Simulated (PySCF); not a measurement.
# C8H8O: runs on many settings

Which settings matter for C8H8O (`C=C1C=CC=C1C(C)=O`)?

Programs: PySCF 2.14.0, with density-fitted response routines of our own. Each step states its level of theory. These are calculated values for one molecule in the gas phase, unless marked as measured. Atoms are numbered from 0 throughout.

### Step 1. The molecule as given

17 atoms, charge 0, multiplicity 1; geometry from: GFN2-xTB.

Bonds of the start (Å): C0–C1 1.34, C1–C2 1.46, C2–C3 1.35, C3–C4 1.44, C4–C5 1.36, C5–C6 1.46, C6–C7 1.51, C6–O8 1.22, C5–C1 1.47, C0–H9 1.08, C0–H10 1.08, C2–H11 1.07, C3–H12 1.08, C4–H13 1.08, C7–H14 1.09, C7–H15 1.09, C7–H16 1.09.

### Step 2. NMR shieldings: PBE0/pcSseg-1

What the job is given:

```
{"job": {"kind": "nmr", "xc": "PBE0", "basis": "pcSseg-1"}, "charge": 0, "multiplicity": 1}
C     -1.526438     1.289382    -1.395422
C     -0.928843     0.163784    -0.993319
C     -1.139628    -1.172657    -1.534979
C     -0.352515    -2.036907    -0.861588
C      0.395088    -1.312031     0.134230
C      0.070750     0.010582     0.079538
C      0.590815     1.096151     0.905649
C      1.611258     0.692249     1.948309
O      0.240494     2.253378     0.780488
H     -1.301973     2.233407    -0.928541
H     -2.248481     1.282772    -2.196463
H     -1.818436    -1.391540    -2.337921
H     -0.272787    -3.097623    -1.018121
H      1.095495    -1.778996     0.803007
H      1.928046     1.571631     2.502963
H      2.474485     0.238305     1.467358
H      1.175672    -0.029855     2.634900
```

Method: GIAO PBE0/pcSseg-1 NMR shielding, non-relativistic, gas phase.

On the command line:

```console
$ OMP_NUM_THREADS=1 python probes_run.py task.json out
```

This one command runs all jobs of the session in turn.

What it wrote:

```text
coarse grid: 14736 points
cycle   1  E = -384.1449147128  dE =  1.598e+00  |g| = 8.012e-01  |ddm| = 4.078e+00
cycle   2  E = -383.7612076326  dE =  3.837e-01  |g| = 1.601e+00  |ddm| = 3.352e+00
cycle   3  E = -384.2694717847  dE = -5.083e-01  |g| = 2.102e-01  |ddm| = 2.674e+00
cycle   4  E = -384.2786417247  dE = -9.170e-03  |g| = 8.981e-02  |ddm| = 2.882e-01
cycle   5  E = -384.2801006414  dE = -1.459e-03  |g| = 5.096e-02  |ddm| = 1.222e-01
cycle   6  E = -384.2808082670  dE = -7.076e-04  |g| = 6.895e-03  |ddm| = 4.749e-02
cycle   7  E = -384.2808184539  dE = -1.019e-05  |g| = 3.210e-03  |ddm| = 8.431e-03
cycle   8  E = -384.2808207560  dE = -2.302e-06  |g| = 9.302e-04  |ddm| = 3.494e-03
final grid: 143848 points
cycle   9  E = -384.3451982738  dE = -2.851e-05  |g| = 1.254e-02  |ddm| = 5.093e-02
cycle  10  E = -384.3451171850  dE =  8.109e-05  |g| = 2.393e-02  |ddm| = 3.485e-02
cycle  11  E = -384.3452295095  dE = -1.123e-04  |g| = 3.065e-03  |ddm| = 2.664e-02
cycle  12  E = -384.3452316655  dE = -2.156e-06  |g| = 5.539e-04  |ddm| = 3.325e-03
cycle  13  E = -384.3452317355  dE = -7.002e-08  |g| = 2.269e-04  |ddm| = 6.980e-04
cycle  14  E = -384.3452317493  dE = -1.384e-08  |g| = 5.631e-05  |ddm| = 2.593e-04
cycle  15  E = -384.3452317501  dE = -7.349e-10  |g| = 1.968e-05  |ddm| = 8.086e-05
converged SCF energy = -384.3452317501

GIAO shielding tensors (ppm)
atom      isotropic    diamagn.    paramagn.     s11        s22        s33       span
  0 C       38.134     252.808    -214.674    -56.783      4.450    166.735    223.518
  1 C       31.620     258.052    -226.432    -71.187     27.212    138.836    210.023
  2 C       47.419     251.496    -204.077    -58.459     59.088    141.628    200.088
  3 C       50.320     254.076    -203.756    -49.250     48.274    151.936    201.186
  4 C       37.258     252.054    -214.796    -57.264     26.158    142.879    200.143
  5 C       52.230     262.374    -210.144    -30.866     45.478    142.078    172.944
  6 C      -10.662     243.324    -253.986    -94.932    -35.584     98.531    193.463
  7 C      157.108     254.180     -97.071    137.582    143.412    190.331     52.748
  8 O     -297.220     402.637    -699.857   -889.033   -354.180    351.554   1240.587
  9 H       23.566      31.673      -8.107     19.436     22.909     28.353      8.917
 10 H       24.915      28.824      -3.909     22.456     24.056     28.232      5.776
 11 H       25.109      31.800      -6.691     23.973     24.054     27.300      3.328
 12 H       25.063      30.886      -5.823     23.878     24.371     26.939      3.061
 13 H       24.400      33.975      -9.575     22.417     23.169     27.614      5.198
 14 H       29.713      28.518       1.195     26.364     28.188     34.587      8.222
 15 H       29.003      30.679      -1.676     25.449     29.450     32.110      6.661
 16 H       29.005      30.684      -1.680     25.454     29.452     32.108      6.654
```

Wall time 33 s (1 thread of Arm Neoverse V1, shared host); peak memory 0.86 GiB.

The references, computed at this level on geometries of the same kind, shield at (ppm): ¹H TMS 31.72, ¹³C TMS 186.9, ¹⁷O H2O 336.1. Their shielding less the atom's gives the shift. The references are single molecules in the gas phase, so shifts against H2O, NH3, PH3, H3PO4 or CFCl3 are not on the usual liquid scales and can be off by tens of ppm. Atoms listed in one row are averaged.

| atoms | environment | σ (ppm) | δ (ppm) | δ scaled to CDCl3 |
| --- | --- | --- | --- | --- |
| C6 | ketone carbonyl carbon | -10.7 | 197.6 | 190.9 |
| C1 | fully substituted alkene carbon | 31.6 | 155.3 | 149.7 |
| C4 | β carbon of a C=C–C=O unit | 37.3 | 149.7 | 144.2 |
| C0 | terminal =CH2 carbon | 38.1 | 148.8 | 143.3 |
| C2 | alkene CH | 47.4 | 139.5 | 134.2 |
| C3 | alkene CH | 50.3 | 136.6 | 131.4 |
| C5 | α carbon of a C=C–C=O unit | 52.2 | 134.7 | 129.5 |
| C7 | methyl carbon α to a carbonyl | 157.1 | 29.8 | 27.2 |
| H9 | hydrogen on a terminal =CH2 carbon | 23.57 | 8.15 | 7.79 |
| H13 | hydrogen on a β carbon of a C=C–C=O unit | 24.40 | 7.32 | 7.00 |
| H10 | hydrogen on a terminal =CH2 carbon | 24.91 | 6.80 | 6.52 |
| H12 | hydrogen on an alkene CH | 25.06 | 6.65 | 6.38 |
| H11 | hydrogen on an alkene CH | 25.11 | 6.61 | 6.34 |
| H14, H15, H16 | hydrogen on a methyl carbon α to a carbonyl | 29.24 | 2.48 | 2.44 |
| O8 | ketone oxygen | -297.2 | 633.3 | – |

The scaled column applies a straight-line fit of computed shieldings to shifts measured in CDCl3 (root-mean-square error 0.16 ppm for H, 1.9 ppm for C).

Charges from the same density, by scheme (e):

| atoms | Mulliken | IAO | Hirshfeld | ESP fit |
| --- | --- | --- | --- | --- |
| C0 | 0.09 | -0.23 | -0.04 | -0.44 |
| C1 | -0.32 | 0.01 | -0.01 | 0.36 |
| C2 | -0.01 | -0.15 | -0.05 | -0.35 |
| C3 | -0.06 | -0.17 | -0.06 | -0.13 |
| C4 | -0.05 | -0.13 | -0.03 | -0.06 |
| C5 | -0.19 | -0.09 | -0.04 | -0.38 |
| C6 | 0.27 | 0.37 | 0.15 | 0.75 |
| C7 | -0.26 | -0.48 | -0.13 | -0.61 |
| O8 | -0.39 | -0.44 | -0.24 | -0.54 |

Mayer bond orders: C0–C1 1.88, C1–C2 1.10, C2–C3 1.68, C3–C4 1.16, C4–C5 1.59, C5–C6 0.99, C6–C7 1.05, C6–O8 1.93, C5–C1 1.05.

Ring of atoms C1, C2, C3, C4, C5: NICS(0) -0.2, NICS(1) -4.4, NICS(1)zz -5.3 ppm (means of both faces).

### Step 3. TDDFT and polarisability: PBE0/def2-SVPD

The job, as its differences from that of step 2:

```diff
@@ -1,2 +1,2 @@
-{"job": {"kind": "nmr", "xc": "PBE0", "basis": "pcSseg-1"}, "charge": 0, "multiplicity": 1}
+{"job": {"kind": "uv", "xc": "PBE0", "basis": "def2-SVPD", "nstates": 6, "ntriplets": 2}, "charge": 0, "multiplicity": 1}
 C     -1.526438     1.289382    -1.395422
```

Level: TDDFT PBE0/def2-SVPD, vertical, gas phase, core orbitals frozen in the response.

What it wrote:

```text
coarse grid: 14736 points
cycle   1  E = -383.9362159385  dE =  1.514e+00  |g| = 7.708e-01  |ddm| = 1.058e+01
cycle   2  E = -383.5463207664  dE =  3.899e-01  |g| = 1.580e+00  |ddm| = 5.743e+00
cycle   3  E = -384.0574439072  dE = -5.111e-01  |g| = 1.973e-01  |ddm| = 4.419e+00
cycle   4  E = -384.0654851910  dE = -8.041e-03  |g| = 9.096e-02  |ddm| = 6.410e-01
cycle   5  E = -384.0670880151  dE = -1.603e-03  |g| = 4.967e-02  |ddm| = 2.761e-01
cycle   6  E = -384.0677761582  dE = -6.881e-04  |g| = 6.126e-03  |ddm| = 1.043e-01
cycle   7  E = -384.0677841040  dE = -7.946e-06  |g| = 3.087e-03  |ddm| = 2.197e-02
final grid: 143848 points
cycle   8  E = -384.1311271884  dE = -2.421e-05  |g| = 1.396e-02  |ddm| = 2.926e-01
cycle   9  E = -384.1310135335  dE =  1.137e-04  |g| = 2.732e-02  |ddm| = 8.645e-02
cycle  10  E = -384.1311691586  dE = -1.556e-04  |g| = 2.727e-03  |ddm| = 5.355e-02
cycle  11  E = -384.1311708957  dE = -1.737e-06  |g| = 6.649e-04  |ddm| = 7.492e-03
cycle  12  E = -384.1311710068  dE = -1.111e-07  |g| = 2.157e-04  |ddm| = 1.992e-03
cycle  13  E = -384.1311710190  dE = -1.217e-08  |g| = 6.940e-05  |ddm| = 7.583e-04
cycle  14  E = -384.1311710201  dE = -1.108e-09  |g| = 2.282e-05  |ddm| = 1.872e-04
cycle  15  E = -384.1311710202  dE = -1.257e-10  |g| = 5.859e-06  |ddm| = 6.010e-05
converged SCF energy = -384.1311710202

Static polarisability (au): isotropic 98.587, principal 57.470 114.640 123.650

Singlet excitations
state   eV       nm        f      main configurations
  1   3.1718    390.9   0.00004   H-1->L 0.95
  2   3.3298    372.3   0.05199   H->L 0.98
  3   4.8392    256.2   0.17312   H-2->L 0.82, H->L+1 0.14
  4   4.9504    250.5   0.00044   H-1->L+1 0.92
  5   5.6884    218.0   0.25982   H->L+1 0.75, H-2->L 0.10
  6   5.8250    212.8   0.00003   H-3->L 0.97

Triplet excitations (Tamm-Dancoff, eV): 2.1219 2.8216
```

It took 51 s on 1 thread of Arm Neoverse V1, shared host; peak memory 0.98 GiB.

Frontier orbitals and where they lie:

| orbital | eV | atoms |
| --- | --- | --- |
| HOMO−3 | -10.02 | C1 18 %, C5 14 %, C2 13 % |
| HOMO−2 | -7.86 | C0 28 %, C1 26 %, C4 15 % |
| HOMO−1 | -7.17 | O8 62 %, C6 11 %, C7 11 % |
| HOMO | -6.84 | C2 24 %, C5 24 %, C3 17 % |
| LUMO | -2.60 | C0 23 %, C4 17 %, C2 12 % |
| LUMO+1 | -0.36 | C6 25 %, O8 21 %, C3 10 % |
| LUMO+2 | 0.81 | C7 16 %, C4 12 %, H13 10 % |

With each of the 6 states as a Gaussian band of 0.4 eV half-width at 1/e, the curve within the window shown has maxima at 372 nm (ε 2,100), 255 nm (ε 7,200), 218 nm (ε 11,000) L/(mol cm). Beyond the last state computed it falls off for lack of states. The curve at chosen wavelengths:

nm, ε (L/mol/cm) and a bar:
```
      202       3197 ##########
      213       9622 ##############################
      224       9271 #############################
      235       5707 ##################
      247       6444 ####################
      258       7024 ######################
      269       4944 ###############
      280       2358 #######
      291        838 ##
      302        282 #
      314        247 #
      325        508 #
      336        957 ###
      347       1474 ####
      358       1897 ######
      369       2097 ######
      381       2026 ######
      392       1758 #####
      403       1397 ####
      414       1032 ###
      425        717 ##
      436        473 #
      448        287 #
      459        175 
      470        104 
      481         60
```

Ground-state properties from the same run:

| property | computed |
| --- | --- |
| dipole moment (D) | 2.79 |
| polarisability (Å³) | 14.61 |
| HOMO–LUMO gap (eV) | 4.25 |
| −ε(HOMO) (eV) | 6.84 |

### Step 4. Excited states and response: LC-wPBE/IGLO-II

The job, as its differences from that of step 3:

```diff
@@ -1,2 +1,2 @@
-{"job": {"kind": "uv", "xc": "PBE0", "basis": "def2-SVPD", "nstates": 6, "ntriplets": 2}, "charge": 0, "multiplicity": 1}
+{"job": {"kind": "uv", "xc": "LC-wPBE", "basis": "IGLO-II", "nstates": 12, "ntriplets": 5, "tda": false}, "charge": 0, "multiplicity": 1}
 C     -1.526438     1.289382    -1.395422
```

Level: TDDFT LC-wPBE/IGLO-II, vertical, gas phase, core orbitals frozen in the response.

What it wrote:

```text
coarse grid: 14736 points
cycle   1  E = -384.5174227119  dE =  2.193e+00  |g| = 8.881e-01  |ddm| = 3.503e+00
cycle   2  E = -384.3988848064  dE =  1.185e-01  |g| = 1.297e+00  |ddm| = 1.826e+00
cycle   3  E = -384.6846629816  dE = -2.858e-01  |g| = 6.973e-02  |ddm| = 1.176e+00
cycle   4  E = -384.6862911602  dE = -1.628e-03  |g| = 4.226e-02  |ddm| = 1.023e-01
cycle   5  E = -384.6868239390  dE = -5.328e-04  |g| = 1.344e-02  |ddm| = 4.671e-02
cycle   6  E = -384.6869092457  dE = -8.531e-05  |g| = 5.126e-03  |ddm| = 1.938e-02
cycle   7  E = -384.6869295636  dE = -2.032e-05  |g| = 2.526e-03  |ddm| = 1.050e-02
cycle   8  E = -384.6869349797  dE = -5.416e-06  |g| = 9.623e-04  |ddm| = 5.852e-03
final grid: 143848 points
cycle   9  E = -384.6622098386  dE = -1.721e-04  |g| = 6.901e-03  |ddm| = 2.704e-02
cycle  10  E = -384.6622102698  dE = -4.312e-07  |g| = 6.612e-03  |ddm| = 7.523e-03
cycle  11  E = -384.6622175610  dE = -7.291e-06  |g| = 1.510e-03  |ddm| = 5.181e-03
cycle  12  E = -384.6622177475  dE = -1.865e-07  |g| = 3.570e-04  |ddm| = 1.089e-03
cycle  13  E = -384.6622177962  dE = -4.877e-08  |g| = 1.314e-04  |ddm| = 4.324e-04
cycle  14  E = -384.6622178058  dE = -9.564e-09  |g| = 5.497e-05  |ddm| = 2.171e-04
cycle  15  E = -384.6622178098  dE = -3.982e-09  |g| = 2.802e-05  |ddm| = 1.543e-04
cycle  16  E = -384.6622178105  dE = -7.093e-10  |g| = 1.035e-05  |ddm| = 6.909e-05
converged SCF energy = -384.6622178105

Static polarisability (au): isotropic 88.073, principal 45.764 99.060 119.396

Singlet excitations
state   eV       nm        f      main configurations
  1   3.7521    330.4   0.07263   H->L 0.98
  2   3.8367    323.2   0.00010   H-1->L 0.70, H-1->L+1 0.27
  3   5.2276    237.2   0.29569   H-2->L 0.92
  4   5.7790    214.5   0.00011   H-1->L+1 0.45, H-3->L 0.28, H-1->L 0.19
  5   6.4480    192.3   0.00014   H-3->L 0.67, H-1->L+1 0.17, H-1->L 0.09
  6   6.5153    190.3   0.29837   H->L+1 0.85
  7   7.3525    168.6   0.00185   H-8->L 0.52, H-6->L 0.38
  8   7.6585    161.9   0.00030   H-6->L 0.48, H-8->L 0.28, H-5->L 0.16
  9   7.6776    161.5   0.17554   H-2->L+1 0.78
 10   7.8779    157.4   0.10855   H-4->L 0.64, H-7->L 0.15, H-2->L+1 0.12
 11   8.1460    152.2   0.00017   H-5->L 0.53, H-11->L 0.11
 12   8.3677    148.2   0.00285   H->L+2 0.68, H->L+3 0.15, H->L+4 0.09

Triplet excitations (Tamm-Dancoff, eV): 2.2029 2.7704 3.3606 4.8137 5.4565
```

Wall time 87 s (1 thread of Arm Neoverse V1, shared host); peak memory 1.1 GiB.

This run: HOMO -9.31 eV, LUMO -0.46 eV; lowest singlet 3.75 eV.

### Step 5. Nuclear shieldings: HCTH407/6-31G*

The job, as its differences from that of step 4:

```diff
@@ -1,2 +1,2 @@
-{"job": {"kind": "uv", "xc": "LC-wPBE", "basis": "IGLO-II", "nstates": 12, "ntriplets": 5, "tda": false}, "charge": 0, "multiplicity": 1}
+{"job": {"kind": "nmr", "xc": "HCTH407", "basis": "6-31G*", "pop": true, "scf": {"damp": 0.3}}, "charge": 0, "multiplicity": 1}
 C     -1.526438     1.289382    -1.395422
```

With the program's defaults for keys left out, this is: GIAO HCTH407/6-31G* NMR shielding, non-relativistic, gas phase.

What it wrote:

```text
damping 0.30 in the first 6 cycles
final grid: 143848 points
cycle   1  E = -384.5834231325  dE =  1.278e+00  |g| = 9.458e-01  |ddm| = 4.331e+00
cycle   2  E = -382.8616732587  dE =  1.722e+00  |g| = 2.237e+00  |ddm| = 2.804e+00
cycle   3  E = -381.0503002783  dE =  1.811e+00  |g| = 3.598e+00  |ddm| = 4.767e+00
cycle   4  E = -365.9179314449  dE =  1.513e+01  |g| = 5.865e+00  |ddm| = 1.224e+01
cycle   5  E = -243.1935922562  dE =  1.227e+02  |g| = 1.979e+01  |ddm| = 7.714e+01
cycle   6  E = -158.7530167707  dE =  8.444e+01  |g| = 1.705e+01  |ddm| = 7.936e+01
cycle   7  E = -36.2412866065  dE =  1.225e+02  |g| = 1.652e+01  |ddm| = 5.078e+01
cycle   8  E = -286.2526552578  dE = -2.500e+02  |g| = 1.146e+01  |ddm| = 7.656e+01
cycle   9  E = -318.4863392771  dE = -3.223e+01  |g| = 9.894e+00  |ddm| = 7.382e+01
cycle  10  E = -359.3353234991  dE = -4.085e+01  |g| = 7.295e+00  |ddm| = 3.984e+01
cycle  11  E = -379.9440194529  dE = -2.061e+01  |g| = 3.783e+00  |ddm| = 2.389e+01
cycle  12  E = -383.1376375262  dE = -3.194e+00  |g| = 2.579e+00  |ddm| = 1.534e+01
cycle  13  E = -384.5711058233  dE = -1.433e+00  |g| = 8.314e-01  |ddm| = 2.766e+00
cycle  14  E = -384.4507164530  dE =  1.204e-01  |g| = 1.062e+00  |ddm| = 1.863e+00
cycle  15  E = -384.7465325704  dE = -2.958e-01  |g| = 3.794e-01  |ddm| = 1.367e+00
cycle  16  E = -384.7785380891  dE = -3.201e-02  |g| = 1.722e-01  |ddm| = 4.926e-01
cycle  17  E = -384.7856737199  dE = -7.136e-03  |g| = 6.468e-02  |ddm| = 2.521e-01
cycle  18  E = -384.7867322551  dE = -1.059e-03  |g| = 2.517e-02  |ddm| = 1.001e-01
cycle  19  E = -384.7868738273  dE = -1.416e-04  |g| = 1.270e-02  |ddm| = 3.917e-02
cycle  20  E = -384.7869131223  dE = -3.929e-05  |g| = 3.420e-03  |ddm| = 1.503e-02
cycle  21  E = -384.7869158998  dE = -2.778e-06  |g| = 8.359e-04  |ddm| = 3.918e-03
cycle  22  E = -384.7869160921  dE = -1.922e-07  |g| = 2.257e-04  |ddm| = 1.172e-03
cycle  23  E = -384.7869160999  dE = -7.883e-09  |g| = 1.443e-04  |ddm| = 3.254e-04
cycle  24  E = -384.7869161013  dE = -1.398e-09  |g| = 1.183e-04  |ddm| = 2.617e-04
cycle  25  E = -384.7869161057  dE = -4.364e-09  |g| = 2.666e-05  |ddm| = 1.461e-04
cycle  26  E = -384.7869161058  dE = -9.720e-11  |g| = 1.801e-05  |ddm| = 4.040e-05
converged SCF energy = -384.7869161058

GIAO shielding tensors (ppm)
atom      isotropic    diamagn.    paramagn.     s11        s22        s33       span
  0 C       60.745     264.914    -204.169    -14.617     25.920    170.932    185.548
  1 C       53.145     249.391    -196.246    -31.417     45.039    145.812    177.229
  2 C       70.635     259.068    -188.433    -15.131     78.549    148.488    163.619
  3 C       70.777     258.545    -187.769    -10.032     65.417    156.945    166.978
  4 C       60.452     263.579    -203.128    -15.571     48.190    148.736    164.308
  5 C       74.264     256.931    -182.667      5.361     66.810    150.622    145.260
  6 C       16.557     244.936    -228.379    -50.297     -7.330    107.298    157.595
  7 C      164.832     255.867     -91.035    147.338    154.423    192.736     45.398
  8 O     -224.997     401.478    -626.475   -774.655   -256.197    355.860   1130.515
  9 H       24.955      34.145      -9.190     20.974     24.642     29.248      8.274
 10 H       26.122      30.435      -4.313     24.139     25.377     28.851      4.712
 11 H       26.364      29.403      -3.039     25.062     25.585     28.446      3.384
 12 H       26.183      28.947      -2.764     25.138     25.430     27.981      2.843
 13 H       25.577      33.740      -8.163     23.688     24.355     28.688      5.001
 14 H       30.836      29.741       1.095     28.005     29.669     34.835      6.829
 15 H       29.853      31.494      -1.641     26.442     30.630     32.488      6.046
 16 H       29.854      31.499      -1.645     26.446     30.631     32.486      6.040
```

Wall time 54 s (1 thread of Arm Neoverse V1, shared host); peak memory 0.68 GiB.

Key values: δ C6 175.0, C1 138.4, C4 131.1, C0 130.8, H9 7.46, H13 6.84 ppm.

(Part 1 of 2 ends here.)
